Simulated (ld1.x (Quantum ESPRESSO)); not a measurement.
# Pseudopotential generation for Au: TM, PBEsol

Aim: build the potential from the settings below, then test how well it stands in for the atom: other configurations, scattering, ghost states and the plane-wave cutoff that it needs.

Method: ld1.x (Quantum ESPRESSO) 7.5, PBEsol, scalar-relativistic.

## (1) Starting point

Typed settings, in words:

- element: gold (Au, Z = 79)
- type: norm-conserving Troullier–Martins (Kleinman–Bylander form)
- frozen core: [Kr] 4d10 4f14
- valence charge: 19
- reference configuration: 5s2 5p6 5d10 6s1 6p0
- partial waves: 5s (bound): rc 1.55 bohr; 5p (bound): rc 1.25 bohr; 5d (bound): rc 1.45 bohr
- occupied shells without a wave: 6s
- local potential: the d channel
- core correction: not asked for

The nodes and maxima of the atom's own shells, from an earlier all-electron run, set the scale for the radii.

All-electron outer shells of the reference configuration (PBEsol, scalar-relativistic, ld1.x):

```tsv
shell	level (eV)	outermost node (bohr)	outermost maximum (bohr)
4d	-325.75	0.20	0.41
5s	-108.44	0.48	0.84
4f	-81.19	–	0.37
5p	-59.80	0.52	0.96
5d	-6.90	0.56	1.21
6s	-5.80	1.11	2.32
6p	-0.70	1.32	3.55
```

## (2) Generation

Au.in

```
 &input
   title='Au', zed=79., rel=1, dft='PBESOL', iswitch=3,
   config='[Xe] 4f14 5d10 6s1 6p0',
   nld=3, rlderiv=1.70, eminld=-10.0, emaxld=5.0, deld=0.04
 /
 &inputp
   pseudotype=2, tm=.true., lloc=2,
   nlcc=.false.,
   file_pseudopw='Au.UPF', file_wfcaegen='ae.wfc', file_wfcncgen='nc.wfc', file_beta='beta', file_chi='chi'
 /
3
5S  1  0   2.00   0.00  1.55  1.55  0.0
5P  2  1   6.00   0.00  1.25  1.25  0.0
5D  3  2  10.00   0.00  1.45  1.45  0.0
 &test
   configts(1)='5s2 5p6 5d10 6s1 6p0'
 /
```

On the command line:

```bash
ld1.x < Au.in > Au.out
```

What the program wrote to Au.out (without the banner and most projector matrices):

```text
     Program LD1 v.7.5
     --------------------------- All-electron run ----------------------------

     Au
     scalar relativistic calculation

     atomic number is 79.00
     dft =PBESOL   lsd =0 sic =0 latt =0  beta=0.20 tr2=1.0E-14
     Exchange-correlation= PBESOL
                           (   1   4  10   8   0   0   0)
     mesh =1279 r(mesh) = 100.03820 a.u. xmin = -7.00 dx = 0.01250
     1 Ry =  13.60569312 eV, c = 137.03599908

     n l     nl                  e(Ry)          e(Ha)          e(eV)
     1 0     1S 1( 2.00)     -5935.7576     -2967.8788    -80760.0967
     2 0     2S 1( 2.00)     -1047.3077      -523.6538    -14249.3469
     2 1     2P 1( 6.00)      -905.3791      -452.6896    -12318.3104
     3 0     3S 1( 2.00)      -247.1762      -123.5881     -3363.0041
     3 1     3P 1( 6.00)      -206.0203      -103.0101     -2803.0489
     4 0     4S 1( 2.00)       -53.6236       -26.8118      -729.5858
     4 1     4P 1( 6.00)       -40.1299       -20.0650      -545.9954
     3 2     3D 1(10.00)      -162.0761       -81.0381     -2205.1580
     5 0     5S 1( 2.00)        -7.9699        -3.9850      -108.4366
     5 1     5P 1( 6.00)        -4.3955        -2.1978       -59.8042
     4 2     4D 1(10.00)       -23.9421       -11.9710      -325.7487
     4 3     4F 1(14.00)        -5.9675        -2.9838       -81.1921
     5 2     5D 1(10.00)        -0.5072        -0.2536        -6.9013
     6 0     6S 1( 1.00)        -0.4263        -0.2131        -5.7999
     6 1     6P 1( 0.00)        -0.0516        -0.0258        -0.7020

     final scf error:  5.2E-15 reached in  36 iterations

     Etot =  -38013.230814 Ry,  -19006.615407 Ha, -517196.353070 eV

     Ekin =   42540.318734 Ry,   21270.159367 Ha,  578790.522046 eV
     Encl =  -94610.850843 Ry,  -47305.425422 Ha,-1287246.202682 eV
     Eh   =   14771.373626 Ry,    7385.686813 Ha,  200974.776560 eV
     Exc  =    -714.072330 Ry,    -357.036165 Ha,   -9715.448995 eV

     normalization and overlap integrals

     s(1S/1S) =  1.000000  <r> =   0.0169  <r2> =    0.0004  r(max) =   0.0104
     s(2S/2S) =  1.000000  <r> =   0.0711  <r2> =    0.0060  r(max) =   0.0604
     s(2P/2P) =  1.000000  <r> =   0.0643  <r2> =    0.0050  r(max) =   0.0501
     s(3S/3S) =  1.000000  <r> =   0.1839  <r2> =    0.0387  r(max) =   0.1704
     s(3P/3P) =  1.000000  <r> =   0.1852  <r2> =    0.0398  r(max) =   0.1683
     s(4S/4S) =  1.000000  <r> =   0.4071  <r2> =    0.1870  r(max) =   0.3841
     s(4P/4P) =  1.000000  <r> =   0.4337  <r2> =    0.2138  r(max) =   0.4038
     s(3D/3D) =  1.000000  <r> =   0.1677  <r2> =    0.0329  r(max) =   0.1378
     s(5S/5S) =  1.000000  <r> =   0.9266  <r2> =    0.9637  r(max) =   0.8441
     s(5P/5P) =  1.000000  <r> =   1.0729  <r2> =    1.3036  r(max) =   0.9565
     s(4D/4D) =  1.000000  <r> =   0.4585  <r2> =    0.2429  r(max) =   0.4088
     s(4F/4F) =  1.000000  <r> =   0.4987  <r2> =    0.3016  r(max) =   0.3746
     s(5D/5D) =  1.000000  <r> =   1.6192  <r2> =    3.1812  r(max) =   1.2129
     s(6S/6S) =  1.000000  <r> =   2.8452  <r2> =    9.3488  r(max) =   2.3234
     s(6P/6P) =  1.000000  <r> =   5.0741  <r2> =   31.6865  r(max) =   3.5539

     ------------------------ End of All-electron run ------------------------

     --------------------- Generating NC pseudopotential ---------------------

      Generating local pot.: lloc=2, matching radius rcloc =   1.4500

      Wfc   5S  rcut= 1.538  Using Troullier-Martins method

      Wfc   5P  rcut= 1.259  Using Troullier-Martins method

     ------------------- End of pseudopotential generation -------------------

     [... the all-electron block is printed once more ...]


     Computing logarithmic derivative in   1.71056
     Message from routine run_pseudo:
     Warning: convergence not achieved
     Computing logarithmic derivative in   1.71056
     Computing the partial wave expansion
     R is outside the sphere for l=    0 j= 0.00
     R is outside the sphere for l=    1 j= 0.00
       no projector for channel:   2

     ---------------------- Testing the pseudopotential ----------------------

     Au
     scalar relativistic calculation

     atomic number is 79.00   valence charge is 19.00
     dft =PBESOL   lsd =0 sic =0 latt =0  beta=0.20 tr2=1.0E-14
     mesh =1279 r(mesh) = 100.03820 xmin = -7.00 dx = 0.01250

     n l     nl             e AE (Ry)        e PS (Ry)    De AE-PS (Ry)
     1 0     5S   1( 2.00)       -7.96994       -7.96993       -0.00001
     2 1     5P   1( 6.00)       -4.39553       -4.39558        0.00005
     3 2     5D   1(10.00)       -0.50724       -0.50724        0.00000
     2 0     6S   1( 1.00)       -0.42628       -0.39004       -0.03625  !
     3 1     6P   1( 0.00)       -0.05160       -0.04626       -0.00534  !

     eps = 3.6E-12  iter =201

     Etot =  -38013.230814 Ry,  -19006.615407 Ha, -517196.353070 eV
     Etotps =  -272.461691 Ry,    -136.230845 Ha,   -3707.030150 eV

     Ekin =      84.692924 Ry,      42.346462 Ha,    1152.305930 eV
     Encl =    -565.895568 Ry,    -282.947784 Ha,   -7699.401434 eV
     Ehrt =     232.421214 Ry,     116.210607 Ha,    3162.251716 eV
     Ecxc =     -24.991529 Ry,     -12.495764 Ha,    -340.027074 eV
     Epseu=       1.311268 Ry,       0.655634 Ha,      17.840711 eV

     ---------------------- End of pseudopotential test ----------------------
```

Run time: 3.4 s. Hardware: 1 thread of Neoverse-V2, shared host. This counts the later configuration tests of the new file too.

Partial waves on a coarse radial grid (AE all-electron, PS pseudo):

| r (bohr) | 5d AE | 5d PS |
| --- | --- | --- |
| 0.078 | 0.2408 | 0.0012 |
| 0.155 | 0.1655 | 0.0089 |
| 0.232 | -0.1730 | 0.0290 |
| 0.310 | -0.3862 | 0.0660 |
| 0.388 | -0.3893 | 0.1219 |
| 0.465 | -0.2514 | 0.1951 |
| 0.542 | -0.0504 | 0.2833 |
| 0.620 | 0.1638 | 0.3827 |
| 0.698 | 0.3588 | 0.4857 |
| 0.775 | 0.5194 | 0.5838 |
| 0.852 | 0.6449 | 0.6719 |
| 0.930 | 0.7380 | 0.7459 |
| 1.008 | 0.8010 | 0.8014 |
| 1.085 | 0.8387 | 0.8374 |
| 1.162 | 0.8567 | 0.8558 |
| 1.240 | 0.8594 | 0.8591 |
| 1.318 | 0.8503 | 0.8503 |
| 1.395 | 0.8328 | 0.8328 |
| 1.472 | 0.8093 | 0.8093 |
| 1.550 | 0.7811 | 0.7811 |
| 1.628 | 0.7503 | 0.7503 |
| 1.705 | 0.7183 | 0.7183 |
| 1.782 | 0.6855 | 0.6855 |
| 1.860 | 0.6523 | 0.6523 |
| 1.938 | 0.6194 | 0.6194 |
| 2.015 | 0.5877 | 0.5877 |

(Continued in part 2 of 2.)
